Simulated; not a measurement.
# TePb: from a guess to a relaxed structure, part 2 of 3

The task: take a trial cell of TePb to zero force and stress.

DFT PBE, scalar-relativistic, plane waves, PAW. Earlier steps stand in the parts before.

**4. Full relaxation**

The end of the coarse run is the new start.

Input file input.yaml:

```yaml
crystal:
  lattice:
    - [4.7697520875, 0.0, 0.0]
    - [0.0, 4.7697520875, 0.0]
    - [0.0, 0.0, 30.23688568]
  atoms:
    - { symbol: Te, position: [0.0, 0.0, 0.3701003592] }
    - { symbol: Te, position: [0.0, 0.0, 0.225199044] }
    - { symbol: Pb, position: [0.5, 0.0, 0.2976497016] }
    - { symbol: Pb, position: [0.0, 0.5, 0.2976497016] }
  periodic: [true, true, false]
basis:
  ecutwfc: 420
kpoints:
  mp_grid: { grid: [10, 10, 1] }
hamiltonian:
  xc: pbe
scf:
  occupations: { method: gaussian, width: 0.1 }
output:
  forces: true
  stress: true
  eigenvalues: true
  write_density: true
  write_potential: true
  elf: true
  volumetric_format: npy
relax:
  adjacent_minimum: "off"
  f_tol: 0.01
  max_steps: 80
  cell: { stress_2d_tol: 0.02 }
```

Command:

```bash
> dft run input.yaml --threads 1 --pin off --max-ram 2560MiB --backend cpu --events-out ev --progress --plain --runs-dir out
```

Standard output:

```text
Warning: crystal.periodic: the lattice vector that does not repeat stood 0.000° off the slab's normal, 30.237 Å along it as the deck builds it. The run solves the slab on a vector along the normal, 32.563 Å long, with every atom where it was (on the deck's vector they left 25.86 Å outside them, and the widest stretch free of ions among them is 2.19 Å). A fractional position that the run reports is one of the run's cell, which starts as this one, and not of the deck's: it goes into a deck with that cell's vectors. The slab on that cell runs as it stands in a deck that lists each atom with its symbol and moment, types crystal.periodic and leaves out crystal.checkpoint, crystal.saddle_side, crystal.structure_sha256, crystal.space_group, crystal.setting, crystal.reduce_to_primitive, crystal.supercell, crystal.defects and each atom's wyckoff. Where those keys changed the vectors of the plane, lay the indices of each lattice_plane and lattice_line anew on these rows. Along the normal they count this vector already. An outside_sphere can name other atoms there (type this run's as sites). In the order of the run's atom list the slab is: crystal.lattice: [[4.7697520875, 0.0, 0.0], [0.0, 4.7697520875, 0.0], [0.0, 0.0, 32.562729005168094]]; position: [0.0, 0.0, 0.3436653681416334]; position: [0.0, 0.0, 0.2091138536819985]; position: [0.49999999999999994, 0.0, 0.27638961091181596]; position: [0.0, 0.49999999999999994, 0.27638961091181596];
Warning: RAYON_NUM_THREADS=1 ignored (pool sized by the plan → 1); use --threads N
crystal.periodic: the lattice vector that does not repeat stood 0.000° off the slab's normal, 30.237 Å along it as the deck builds it. The run solves the slab on a vector along the normal, 32.563 Å long, with every atom where it was (on the deck's vector they left 25.86 Å outside them, and the widest stretch free of ions among them is 2.19 Å). A fractional position that the run reports is one of the run's cell, which starts as this one, and not of the deck's: it goes into a deck with that cell's vectors. The slab on that cell runs as it stands in a deck that lists each atom with its symbol and moment, types crystal.periodic and leaves out crystal.checkpoint, crystal.saddle_side, crystal.structure_sha256, crystal.space_group, crystal.setting, crystal.reduce_to_primitive, crystal.supercell, crystal.defects and each atom's wyckoff. Where those keys changed the vectors of the plane, lay the indices of each lattice_plane and lattice_line anew on these rows. Along the normal they count this vector already. An outside_sphere can name other atoms there (type this run's as sites). In the order of the run's atom list the slab is: crystal.lattice: [[4.7697520875, 0.0, 0.0], [0.0, 4.7697520875, 0.0], [0.0, 0.0, 32.562729005168094]]; position: [0.0, 0.0, 0.3436653681416334]; position: [0.0, 0.0, 0.2091138536819985]; position: [0.49999999999999994, 0.0, 0.27638961091181596]; position: [0.0, 0.49999999999999994, 0.27638961091181596];
Engine: dft, x86_64-unknown-linux-gnu
Pseudopotentials: kind: paw
Pseudopotential: Te, paw, valence charge 16, recommended cutoff 420 eV (normal), Te.paw
Pseudopotential: Pb, paw, valence charge 14, recommended cutoff 420 eV (normal), Pb.paw
Functional definition: PBE
  parameter kappa = 0.804
  parameter beta = 0.06672455060314922
  exchange = pbe_x(kappa = kappa, mu = beta*pi^2/3)
  correlation = pbe_c(beta = beta)
Crystal: 4 atoms, lattice volume = 740.820 Å³
Basis set: ecut = 420 eV, 14437 PW (Γ), exchange–correlation on 64×64×450 points (8 copies of the dense FFT grid, shifted against one another)
Bands: 36, of which v1, the nominal top of the filled ones, is band 30 counted from 1 (29 counted from 0)
Symmetry: 16 space group operations
Space group: P4/mmm (ITA 123), of the structure as read, at distance tolerance 9.0e-5 Å
k-points: 21 of 100
Non-local potential: Te, projectors of the file, l = 0: 2, l = 1: 2, l = 2: 2, l = 3: 2
Non-local potential: Pb, projectors of the file, l = 0: 2, l = 1: 2, l = 2: 2, l = 3: 2
PAW form: soft (Blöchl's): semilocal exchange-correlation on the pseudo side does not see the compensation charge
PAW one-centre angular grid: Te, 590 points (default); XC on 64 Gauss nodes
PAW one-centre angular grid: Pb, 590 points (default); XC on 64 Gauss nodes
Initial density: superposition of atomic densities (neutral atoms: chi_scale 0, normalization atom), corrected by the library's trained network
Initial wavefunctions: pseudopotential atomic-orbital guess
Functional: x = pbe(κ = 0.804, μ = 0.2195149727645171), c = pbe(β = 0.06672455060314922)
SCF iter   1: F=—  HF=-37772.322988 eV  |F-HF|=—  |Δ(HF+E_count)|=         —  Δρ=1.57e-3  dr2=4.95e-2  ethr=1.77e-3  ⟨swp⟩=15.0  Hψ=5000  notcnv=0
preconditioner: auto → LDOS  [metal: Δε(μ)=0.005 eV  Ē_g=13.522 eV  σ=0.100 eV  W_gap=0.03  n_scr=70 (ndim 8)  ℏωp=8.6 eV  f_vac=0.761  D(μ)=5.83/eV (n_scr^D=12)  β→1.0]
SCF iter   2: F=—  HF=-37772.314032 eV  |F-HF|=—  |Δ(HF+E_count)|=   8.96e-3  Δρ=6.80e-4  dr2=8.00e-3  ethr=8.25e-5  ⟨swp⟩=3.3  Hψ=1557  notcnv=0  defer=22
SCF iter   3: F=—  HF=-37772.314079 eV  |F-HF|=—  |Δ(HF+E_count)|=   4.78e-5  Δρ=2.56e-4  dr2=7.74e-4  ethr=1.33e-5  ⟨swp⟩=3.5  Hψ=1500  notcnv=0  defer=22
SCF iter   4: F=—  HF=-37772.314092 eV  |F-HF|=—  |Δ(HF+E_count)|=   1.28e-5  Δρ=1.55e-4  dr2=2.57e-4  ethr=1.29e-6  ⟨swp⟩=2.6  Hψ=1438  notcnv=0  defer=22
SCF iter   5: F=—  HF=-37772.314030 eV  |F-HF|=—  |Δ(HF+E_count)|=   6.23e-5  Δρ=3.25e-5  dr2=1.07e-5  ethr=4.28e-7  ⟨swp⟩=3.0  Hψ=1597  notcnv=0  defer=22
SCF iter   6: F=—  HF=-37772.313979 eV  |F-HF|=—  |Δ(HF+E_count)|=   5.05e-5  Δρ=5.48e-6  dr2=2.92e-7  ethr=1.78e-8  ⟨swp⟩=3.0  Hψ=1544  notcnv=0  defer=23
iter 7 did not close the SCF: its close was put off until two iterations running show no level that it waits for move by more than its bar (scf_convergence_deferred on its scf_iter line)
SCF iter   7: F=-37772.313980 eV  HF=-37772.313980 eV  |F-HF|=8.27e-9  |Δ(HF+E_count)|=   3.35e-7  Δρ=1.05e-6  dr2=1.48e-8  ethr=1.67e-10  ⟨swp⟩=27.4  Hψ=8556  notcnv=0
iter 8 did not close the SCF: its close was put off until two iterations running show no level that it waits for move by more than its bar (scf_convergence_deferred on its scf_iter line)
SCF iter   8: F=-37772.313980 eV  HF=-37772.313980 eV  |F-HF|=1.54e-9  |Δ(HF+E_count)|=   1.31e-8  Δρ=2.91e-7  dr2=1.10e-9  ethr=2.47e-11  ⟨swp⟩=10.0  Hψ=5854  notcnv=0
SCF iter   9: F=-37772.313980 eV  HF=-37772.313980 eV  |F-HF|=4.37e-10  |Δ(HF+E_count)|=   1.50e-9  Δρ=1.00e-7  dr2=7.60e-11  ethr=1.84e-12  ⟨swp⟩=9.2  Hψ=5465  notcnv=0
SCF 1 converged in 9 iterations: F = -37772.313980 eV  dr2 = 7.60e-11
relax step   1: F+E_penalty+E_count = -37772.31397971 eV  Δ(F+E_penalty+E_count) = +0.000e0 eV  max|allowed force component| = 1.396e-2 eV/Å  Δτ_max = 0.0000 Å  P = +0.394 N/m  Ω = 740.820 Å³  fix = [c, alpha, beta]  reactions: c +0.000 N/m  (9 SCF iters, dr2 threshold 1.00e-7 eV, accepted)
[... 13 lines left out ...]
relax step   2: F+E_penalty+E_count = -37772.31804138 eV  Δ(F+E_penalty+E_count) = -4.062e-3 eV  max|allowed force component| = 1.785e-3 eV/Å  Δτ_max = 0.0063 Å  P = +0.230 N/m  Ω = 748.042 Å³  energy of the carried Pulay correction = -1.751e-4 eV  fix = [c, alpha, beta]  reactions: c +0.000 N/m  (5 SCF iters, dr2 threshold 1.88e-7 eV, accepted)
[... 11 lines left out ...]
relax step   3: F+E_penalty+E_count = -37772.32048964 eV  Δ(F+E_penalty+E_count) = -2.448e-3 eV  max|allowed force component| = 1.741e-2 eV/Å  Δτ_max = 0.0193 Å  P = +0.031 N/m  Ω = 760.413 Å³  energy of the carried Pulay correction = -4.692e-4 eV  fix = [c, alpha, beta]  reactions: c +0.000 N/m  (6 SCF iters, dr2 threshold 6.42e-8 eV, accepted)
[... 10 lines left out ...]
relax step   4: F+E_penalty+E_count = -37772.32047637 eV  Δ(F+E_penalty+E_count) = +1.327e-5 eV  max|allowed force component| = 1.703e-2 eV/Å  Δτ_max = 0.0055 Å  P = -0.027 N/m  Ω = 761.172 Å³  energy of the carried Pulay correction = -4.871e-4 eV  fix = [c, alpha, beta]  reactions: c -0.000 N/m  (6 SCF iters, dr2 threshold 1.89e-8 eV, accepted)
[... 9 lines left out ...]
relax step   5: F+E_penalty+E_count = -37772.32053934 eV  Δ(F+E_penalty+E_count) = -6.298e-5 eV  max|allowed force component| = 5.111e-5 eV/Å  Δτ_max = 0.0029 Å  P = -0.000 N/m  Ω = 760.887 Å³  energy of the carried Pulay correction = -4.804e-4 eV  fix = [c, alpha, beta]  reactions: c -0.000 N/m  (5 SCF iters, dr2 threshold 1.81e-8 eV, accepted)
[... 14 lines left out ...]
relax step   6: F+E_penalty+E_count = -37772.32102591 eV  Δ(F+E_penalty+E_count) = -4.866e-4 eV  max|allowed force component| = 5.684e-5 eV/Å  Δτ_max = 0.0000 Å  P = -0.000 N/m  Ω = 760.887 Å³  fix = [c, alpha, beta]  reactions: c -0.000 N/m  stress off target by 1.69e-4 N/m on what of the cell is left free  SCF on the basis re-selected at this cell (its energy is not comparable with the rows above)  (8 SCF iters)
basis re-selected at this cell: Δ(F+E_penalty+E_count) = -4.866e-4 eV, ΔP = -0.000 N/m vs the last step (what re-selecting the basis moved, of the pressure what is left beyond the Pulay correction that the steps carried, after the strain that the cell walked since its last selection, with what the two solves' SCF thresholds leave and, on support functions, any second-order correction that the steps lacked; it is no measure of the basis error at this ecutwfc). The dense FFT grid was sized anew with the basis: this SCF ran on 36×36×225 points, the steps before it on 32×32×225, so part of this shift can come from that change (see relax.cell in the input reference). This SCF's stress stands 1.69e-4 N/m from its target on what of the cell is left free (relax.cell.stress_2d_tol is 2.00e-2 N/m) and its largest allowed force component is 5.68e-5 eV/Å (relax.f_tol is 1.00e-2 eV/Å): within both
WARN: The output density's exchange-correlation potential varies sharply where the density is thin. Do not read a vacuum level from v_tot or v_xc, or from such a field of the output density. On a cell that repeats whose density bears no net charge and no dipole along the vacuum's axis use v_es (v_loc + v_h of the components); under efield.dipole_correction with no amplitude use v_es + v_field, which holds any external_charges[].barrier, or the levels of the report's work_function block, which leave it out; under a non-zero efield.amplitude the vacuum is tilted and has no level; on a cell that repeats and bears such a dipole with no correction it is tilted too, and efield.dipole_correction with no amplitude gives each side of its ramp a level where efield: is served; in a cell that repeats whose density bears a net charge (total_charge, or a fill off its count) it is curved and has none; of a slab under crystal.periodic whose density bears no net charge use v_es, which has a level on each side, short of where the two are joined; of another it falls or rises all the way out and has none; of a slab beside external_charges read slab_vacuum_level instead, which it has where they leave it neutral. The grid or the basis barely resolves most such structure, and the values can differ between equally converged runs; as a rule a tighter scf.convergence.dr2_threshold does not remove it. Where the density itself ripples (under the LDA too) a higher basis.ecutwfc lessens it. The files hold the spikes' plane waves up to the density's cutoff. Files: v_tot_of_output_density and the like, and their columns of v_z.tsv (output.write_potential); v_xc_of_output_density and the like, and their columns of v_comp_z.tsv (output.write_potential_components). Measured: with its Gaussian average of σ = 0.25 Å subtracted twice, the exchange-correlation potential is over 0.1 eV at 103 of the grid points where the equally averaged density (valence and model cores) is under 1e-3 e/Å³, and 0.358 eV at the most among them, at an averaged density of 9.4e-4 e/Å³. The input density's (outcome.potential() and, of a run that writes arrays, v_tot and v_xc) is over 0.1 eV, so measured, at 100 points of its own thin density, 0.359 eV at the most. See output.write_potential in the manual, Limitations
SCF converged after 8 iterations
Free energy (F): -37772.321026 eV
Harris-Foulkes:  -37772.321026 eV  (|F-HF|=5.82e-11)
Internal energy: -37772.289372 eV  (E = F + TS)
E sigma→0 (E₀):  -37772.305199 eV
Entropy (-TS):   -0.031654 eV (-7.914 meV/atom)
Fermi energy:    -5.542187 eV
--- Per-component energies (eV) ---
  E_band       = -1467.041638
  E_kinetic    = 934.676729
  E_local      = -92573.442193  (includes V_loc(G=0)·N_el)
  E_nonlocal   = 79.298072
  E_hartree    = 45994.890224
  E_xc         = -687.658007
  E_vxc        = -469.570004  (∫ρ·V_xc dr)
  E_paw        = -30134.878596  (= ΣΔE_a)
  E_vpaw       = -1427.784181  (= ΣTr[D̂ρ^β])
  E_aug_tail   = -0.000293  (compensation charges beyond the density's cutoff)
  E_ewald      = 38614.824692
  E_smearing   = -0.031654  (= −TS)
  E_closure    = 0.000000  (closes the sum)
  Σ components = -37772.321026   (vs F -37772.321026, Δ=0.00e0)
--- Forces (eV/Å), atoms counted from 1 ---
  atom   1  Te     0.00000000     0.00000000    -0.00005684
  atom   2  Te    -0.00000000     0.00000000     0.00005684
  atom   3  Pb    -0.00000000     0.00000000     0.00000000
  atom   4  Pb    -0.00000000     0.00000000     0.00000000
  max |Σ_I F_I| component: 6.78e-21 eV/Å
--- 2D stress c σ (N/m, compression-positive) ---
       -0.000169       0.000000      -0.000000
        0.000000      -0.000169      -0.000000
       -0.000000      -0.000000      -0.000000
  P = ½ c Tr σ = -0.0002 N/m
--- Band table (eV; the first three rows and the last of 21) ---
  k-point 0: bands = ["-41.3385", "-41.3381", "-41.3381", "-41.3380", "-41.3380", "-41.3377", "-41.3362", "-41.3361", "-41.3340", "-41.3339", "-22.4217", "-22.3202", "-22.2042", "-22.1831", "-22.1831", "-22.0916", "-22.0707", "-22.0707", "-22.0065", "-21.9472", "-16.7365", "-15.4526", "-13.2240", "-11.4577", "-7.8357", "-7.8357", "-7.0125", "-5.9286", "-5.9286", "-5.9045", "-3.8769", "-3.8769", "-3.5679", "-3.3218", "-0.7507", "-0.5197"]
[... 3 lines left out ...]
--- Relaxed structure (5 steps of the walk, 5 accepted, 1 SCFs on fresh bases) ---
  F+E_penalty+E_count = -37772.32102591 eV   max|allowed force component| = 5.684e-5 eV/Å   (the final SCF, on the basis selected at the relaxed cell)
  cell:  # Å, volume = 760.8866 Å³
    - [4.83392109441115, 6.599010907614855e-34, -1.3224823987974795e-114]
    - [6.599010907614855e-34, 4.83392109441115, -1.7687567147474284e-113]
    - [-9.028485165718158e-114, -1.20751654429444e-112, 32.562729005168094]
  atoms:
    - { symbol: Te, position: [5.678421368710092e-36, 5.70969992155819e-35, 0.34296160688927824] }
    - { symbol: Te, position: [-3.2176481856424416e-35, 5.204975066613819e-35, 0.20981761493435383] }
    - { symbol: Pb, position: [0.49999999999999994, 4.574068997933357e-35, 0.276389610911816] }
    - { symbol: Pb, position: [-4.4163396791957876e-36, 0.49999999999999994, 0.276389610911816] }
```

Wall time 12 min (1 thread of Intel Xeon at 2.50GHz (Skylake/Cascade Lake), shared host); peak memory 1 GiB.

Step by step:

```tsv
step	energy from step 1 (eV/cell)	largest force component (eV/Å)	area (Å²)
1	0.0000	0.0140	22.751
2	-0.0041	0.0018	22.972
3	-0.0065	0.0174	23.352
4	-0.0065	0.0170	23.376
5	-0.0066	0.0001	23.367
6	-0.0070	0.0001	23.367
```

Step 1 is the start. The plane-wave basis is chosen anew at step 6, where the geometry repeats and the energy can jump. The program itself set the box along c to 32.6 Å, to cut off the images.

```tsv
	before	after
a (Å)	4.770	4.834
b (Å)	4.770	4.834
γ (°)	90.0	90.0
area (Å²/atom)	5.69	5.84
thickness between outermost nuclei (Å)	4.38	4.34
shortest distance (Å)	3.238	3.247
layer group	p4/mmm (No. 61)	p4/mmm (No. 61)
```

Density in a lattice plane of the grid's cell (edges 4.83 and 32.56 Å, at 0.000 of the third edge), which holds Te and Pb.

Values in e/Å³, 12 rows by 6 columns:
```
 0.00  0.00  0.00  0.00  0.00  0.00
 0.00  0.00  0.00  0.00  0.00  0.00
 0.00  0.00  0.00  0.00  0.00  0.00
 0.00  0.00  0.00  0.00  0.00  0.00
 0.00  0.00  0.00  0.00  0.00  0.00
 0.00  0.00  0.00  0.00  0.00  0.00
 0.01  0.00  0.00  0.00  0.00  0.00
11.88  0.93  0.13  0.05  0.13  0.93
 0.27  0.20  0.38  1.22  0.38  0.20
 0.19  0.09  0.02  0.01  0.02  0.09
 0.00  0.00  0.00  0.00  0.00  0.00
 0.00  0.00  0.00  0.00  0.00  0.00
```
Columns run along the first of these edges and rows up along the second, over one cell in 6 and 12 even steps from the bottom left corner. Atoms in the plane (fractional): Te at (0.00, 0.34), Te at (1.00, 0.21), Pb at (0.50, 0.28).

ELF in the same plane.

Ten even steps from ' ' (0.00) to '@' (0.65):
```
            
            
            
            
            
            
            
            
            
            
            
@@%%::  ::%%
  ##%%  %%##
%%++++++++++
%%**==**==**
  ##%%  %%##
@@##::  ::##
            
            
            
```
Columns run along the first of these edges and rows up along the second, over one cell in 6 and 20 even steps from the bottom left corner. Atoms in the plane (fractional): Te at (0.00, 0.34), Te at (1.00, 0.21), Pb at (0.50, 0.28).

Both are smooth fields of the valence electrons: close to the nuclei they are not physical.

Maxima of ELF outside the ion cores: 0.79 beside Te, off the lines to its neighbours, 1.4 Å from Te.

(Part 2 of 3 ends here.)
